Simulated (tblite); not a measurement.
**GFN2-xTB run of CH4BClO (SMILES CB(O)Cl)**

What is the vertical electron affinity of CH4BClO at GFN2-xTB? 

The calculation is run with tblite 0.8.0.

29 further runs of the same task are left out: 29 set aside as unsound or not needed.

## 1. The molecule

CH4BClO: 8 atoms, total charge 0, spin state singlet. As SMILES, `CB(O)Cl`. Geometry: relaxed at GFN2-xTB. This is one conformer, not always the lowest.

Bond lengths: C1–B2 1.583 Å, B2–O3 1.328 Å, B2–Cl4 1.759 Å, C1–H5 1.086 Å, C1–H6 1.088 Å, C1–H7 1.088 Å, O3–H8 0.959 Å. Angles: C1–B2–O3 120.5°, C1–B2–Cl4 120.3°, O3–B2–Cl4 119.2°, B2–C1–H5 113.1°, B2–C1–H6 110.5°, B2–C1–H7 110.6°, B2–O3–H8 118.8°, H5–C1–H6 108.0°, H5–C1–H7 108.1°, H6–C1–H7 106.4°.

## 2. Energy and forces at GFN2-xTB

job.py

```python
import json
import numpy as np
from tblite.interface import Calculator

symbols = ["C", "B", "O", "Cl", "H", "H", "H", "H"]
numbers = np.array([6, 5, 8, 17, 1, 1, 1, 1])
positions = np.array([  # bohr
    [-0.461301, 1.910834, 0.222024],
    [0.112873, -0.964724, -0.371426],
    [1.297089, -2.398629, 1.312339],
    [-0.810881, -2.296074, -3.273516],
    [-1.508682, 2.847591, -1.273486],
    [1.289322, 2.947463, 0.515083],
    [-1.538766, 2.087883, 1.963671],
    [1.620383, -4.134343, 0.905292],
])

xtb = Calculator("GFN2-xTB", numbers, positions, charge=0, uhf=0)
xtb.set("accuracy", 0.1)
xtb.add("spin-polarization", 1.0)
res = xtb.singlepoint()

print(f"Total energy: {res.get('energy') * 627.5095:.8f} kcal/mol")
eps = np.atleast_2d(res.get("orbital-energies")) * 27.211386
occ = np.atleast_2d(res.get("orbital-occupations"))
filled = occ.sum(axis=0) if eps.shape[0] == 1 else occ[0]
homo = np.nonzero(filled > 0.5)[0].max()
print(f"HOMO {eps[0, homo]:.4f} eV")
if homo + 1 < eps.shape[1]:
    print(f"LUMO {eps[0, homo + 1]:.4f} eV, gap {eps[0, homo + 1] - eps[0, homo]:.4f} eV")
mu = res.get("dipole") * 2.541746
print(f"Dipole moment: {np.linalg.norm(mu):.4f} D, components " + " ".join(f"{c:.4f}" for c in mu))
q = res.get("charges")
g = res.get("gradient")
print("atom     charge      dE/dx        dE/dy        dE/dz   (Eh/bohr)")
for i, s in enumerate(symbols):
    print(f"{s:<2}{i + 1:<3} {q[i]:9.4f} {g[i, 0]:12.7f} {g[i, 1]:12.7f} {g[i, 2]:12.7f}")
print(f"gradient norm {np.linalg.norm(g):.6f} Eh/bohr")
out = {k: np.asarray(res.get(k)).tolist() for k in ("energy", "gradient", "charges", "dipole", "orbital-energies", "orbital-occupations")}
out.update(symbols=symbols, positions=(positions * 0.529177210903).tolist())
json.dump(out, open("results.json", "w"))
```

Run with:

```bash
python job.py
```

The log of the run:

```text
------------------------------------------------------------
  cycle        total energy    energy error   density error
------------------------------------------------------------
      1     -13.90497393728  -1.4007944E+01   1.7624759E-01
      2     -14.06955867034  -1.6458473E-01   1.0986102E-01
      3     -14.08587809780  -1.6319427E-02   5.4850103E-02
      4     -14.09970366445  -1.3825567E-02   1.9319223E-02
      5     -14.10419331018  -4.4896457E-03   9.3111699E-03
      6     -14.10524019842  -1.0468882E-03   3.1327561E-03
      7     -14.10527283199  -3.2633564E-05   1.1578882E-03
      8     -14.10527397579  -1.1438024E-06   9.3231703E-04
      9     -14.10527911363  -5.1378402E-06   4.5830725E-04
     10     -14.10528166436  -2.5507320E-06   9.6229777E-05
     11     -14.10528175563  -9.1267948E-08   5.6032708E-05
     12     -14.10528179730  -4.1670955E-08   2.6841377E-05
     13     -14.10528178429   1.3006911E-08   2.9193419E-05
     14     -14.10528180208  -1.7790923E-08   5.8167239E-06
     15     -14.10528180226  -1.7849722E-10   3.4735386E-06
     16     -14.10528180252  -2.6030378E-10   1.6103318E-07
------------------------------------------------------------

 total:                                   0.010 sec
Total energy: -8851.19833126 kcal/mol
HOMO -11.2938 eV
LUMO -5.6405 eV, gap 5.6532 eV
Dipole moment: 1.5497 D, components 0.6906 -0.1967 1.3733
atom     charge      dE/dx        dE/dy        dE/dz   (Eh/bohr)
C 1     -0.2028    0.0002077   -0.0001570   -0.0000749
B 2      0.4331    0.0002229    0.0000354    0.0003738
O 3     -0.4207   -0.0000395   -0.0000653   -0.0002925
Cl4     -0.3139   -0.0000659   -0.0000427   -0.0001062
H 5      0.0543   -0.0001373    0.0000994   -0.0001661
H 6      0.0639    0.0000410    0.0000077    0.0000150
H 7      0.0631   -0.0001695    0.0000113    0.0001657
H 8      0.3232   -0.0000593    0.0001111    0.0000853
gradient norm 0.000715 Eh/bohr
```

Wall time 0.24 s (1 thread of Intel Xeon at 2.70GHz, shared host).

## 3. The doublet anion at the same level

xtb_job.py

```python
# GFN2-xTB energy and gradient
import json
import numpy as np
from tblite.interface import Calculator

symbols = ["C", "B", "O", "Cl", "H", "H", "H", "H"]
numbers = np.array([6, 5, 8, 17, 1, 1, 1, 1])
positions = np.array([  # bohr
    [-0.461301, 1.910834, 0.222024],
    [0.112873, -0.964724, -0.371426],
    [1.297089, -2.398629, 1.312339],
    [-0.810881, -2.296074, -3.273516],
    [-1.508682, 2.847591, -1.273486],
    [1.289322, 2.947463, 0.515083],
    [-1.538766, 2.087883, 1.963671],
    [1.620383, -4.134343, 0.905292],
])

xtb = Calculator("GFN2-xTB", numbers, positions, charge=-1, uhf=1)
xtb.set("verbosity", 0)
xtb.set("accuracy", 0.1)
xtb.add("spin-polarization", 1.0)
sp = xtb.singlepoint()

print(f"E(total): {sp.get('energy'):.8f} Eh")
eps = np.atleast_2d(sp.get("orbital-energies")) * 27.211386
occ = np.atleast_2d(sp.get("orbital-occupations"))
filled = occ.sum(axis=0) if eps.shape[0] == 1 else occ[0]
homo = np.nonzero(filled > 0.5)[0].max()
print(f"HOMO {eps[0, homo]:.4f} eV")
if homo + 1 < eps.shape[1]:
    print(f"LUMO {eps[0, homo + 1]:.4f} eV, gap {eps[0, homo + 1] - eps[0, homo]:.4f} eV")
mu = sp.get("dipole") * 2.541746
print(f"dipole: {np.linalg.norm(mu):.4f} D, components " + " ".join(f"{c:.4f}" for c in mu))
q = sp.get("charges")
g = sp.get("gradient")
print("atom     charge      dE/dx        dE/dy        dE/dz   (Eh/bohr)")
for i, s in enumerate(symbols):
    print(f"{s:<2}{i + 1:<3} {q[i]:9.4f} {g[i, 0]:12.7f} {g[i, 1]:12.7f} {g[i, 2]:12.7f}")
print(f"gradient norm {np.linalg.norm(g):.6f} Eh/bohr")
out = {k: np.asarray(sp.get(k)).tolist() for k in ("energy", "gradient", "charges", "dipole", "orbital-energies", "orbital-occupations")}
out.update(symbols=symbols, positions=(positions * 0.529177210903).tolist())
json.dump(out, open("results.json", "w"))
```

Run with:

```bash
python xtb_job.py
```

The log of the run:

```text
E(total): -14.17241066 Eh
HOMO 2.0835 eV
LUMO 5.4698 eV, gap 3.3863 eV
dipole: 4.8947 D, components 0.9300 2.8274 3.8858
atom     charge      dE/dx        dE/dy        dE/dz   (Eh/bohr)
C 1     -0.1474    0.0006769    0.0043093    0.0039664
B 2      0.2341    0.0458368   -0.0664655    0.0556234
O 3     -0.5753   -0.0634777    0.0733202   -0.0923122
Cl4     -0.5920    0.0127046    0.0165067    0.0388396
H 5     -0.0413    0.0017469   -0.0020891    0.0022745
H 6     -0.0544   -0.0067906   -0.0130312   -0.0034684
H 7     -0.0533    0.0058556   -0.0078668   -0.0094307
H 8      0.2296    0.0034476   -0.0046837    0.0045074
gradient norm 0.173195 Eh/bohr
```

It took 0.16 s on 1 thread of Intel Xeon at 2.70GHz, shared host.

## 4. What came out

At GFN2-xTB:

```
                                            quantity         value
                       singlet CH4BClO: total energy  -14.10528 Eh
                      singlet CH4BClO: dipole moment        1.55 D
                        singlet CH4BClO: HOMO energy     -11.29 eV
                        singlet CH4BClO: LUMO energy      -5.64 eV
                      singlet CH4BClO: HOMO–LUMO gap       5.65 eV
           singlet CH4BClO: largest force on an atom    0.022 eV/Å
                         doublet anion: total energy  -14.17241 Eh
doublet anion: HOMO energy (as the program lists it)       2.08 eV
doublet anion: LUMO energy (as the program lists it)       5.47 eV
             doublet anion: largest force on an atom    6.885 eV/Å
   vertical electron affinity (to the doublet anion)      1.827 eV
```

What this shows: At fixed nuclei the extra electron is bound by 1.83 eV (42 kcal/mol). A minimal valence basis can't be trusted even for the sign of an electron affinity. xTB total energies overstate such differences by several eV unless an empirical shift is taken off; none is applied here. Mulliken charges (doublet anion) run from -0.59 on Cl4 to +0.23 on B2. 
